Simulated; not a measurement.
What does this script print? It uses the DFT code, driven from Python.

`ch4albbrga.xyz`
```text
9

Al   -0.26920    1.79280    0.02520
Ga   -1.14170   -0.30370   -0.37380
C    -0.13270   -0.84240    1.00430
B     0.87820   -0.63760   -0.27190
Br    2.05890   -1.40480   -1.65140
H     0.74250    2.60070   -0.91980
H    -1.74790    1.50170   -0.54310
H     0.57120   -1.15970    1.85970
H    -0.87080   -1.59350    0.85360
```

`energy_ch4albbrga.py`
```python
# -*- coding: utf-8 -*-
"""Electronic structure of the CH4AlBBrGa molecule."""

from pathlib import Path
import json

import dft as az

mol = az.Crystal.molecule_from_extxyz("ch4albbrga.xyz")

calc = (
    mol.calculation()
    .basis(gaussian="def2-SVPD")
    .functional(az.LibraryFunctional("PBE0-DH"))
    .orbitals()
)
done = calc.run(threads=1, runs_dir="out")
rep = done.report

for key in ("converged", "free_energy_ev", "reference_energy_ev", "n_frozen", "n_occupied", "n_virtual"):
    print(f"{key:22s} {rep[key]}")

lines = Path(rep["orbitals_path"]).read_text().splitlines()
field_of = lambda key: [line.split("=")[1].strip() for line in lines if line.startswith(key)]
orbitals = [(27.211386 * float(e), s, float(n)) for e, s, n in zip(field_of("Ene="), field_of("Spin="), field_of("Occup="))]
homo = max(e for e, _, n in orbitals if n > 0.5)
lumo = min(e for e, _, n in orbitals if n < 0.5)
print(f"HOMO {homo:.3f} eV, LUMO {lumo:.3f} eV, gap {lumo - homo:.3f} eV")
with open("ch4albbrga.json", "w") as handle:
    json.dump({k: rep[k] for k in ("free_energy_ev", "reference_energy_ev", "n_occupied", "n_virtual")}, handle, indent=1)
```

```console
$ python energy_ch4albbrga.py
converged              True
free_energy_ev         -130748.65746659432
reference_energy_ev    -130745.22557645683
n_frozen               25
n_occupied             [22, 22]
n_virtual              [128, 128]
HOMO -5.598 eV, LUMO -2.469 eV, gap 3.129 eV
```

`ch4albbrga.json`, as written:
```json
{
 "free_energy_ev": -130748.65746659432,
 "reference_energy_ev": -130745.22557645683,
 "n_occupied": [
  22,
  22
 ],
 "n_virtual": [
  128,
  128
 ]
}
```

Total energies depend on the basis set; only differences at equal settings carry meaning. The geometry is a force-field or estimated start, not a minimum of this method, and the basis set is short of its limit. Levels such as HOMO and LUMO are orbital energies: with these approximate functionals they aren't the ionisation energy and electron affinity, and their gap isn't the fundamental gap. For a double hybrid the total adds scaled second-order correlation to the self-consistent reference. The whole script took 21 s on 1 thread of Arm Neoverse V2, on a shared host, peak memory 0.58 GiB.

(A comment or docstring line of the script was reworded after the run, the code is as it ran; lines on the test bed's own set-up are left out of the output.)
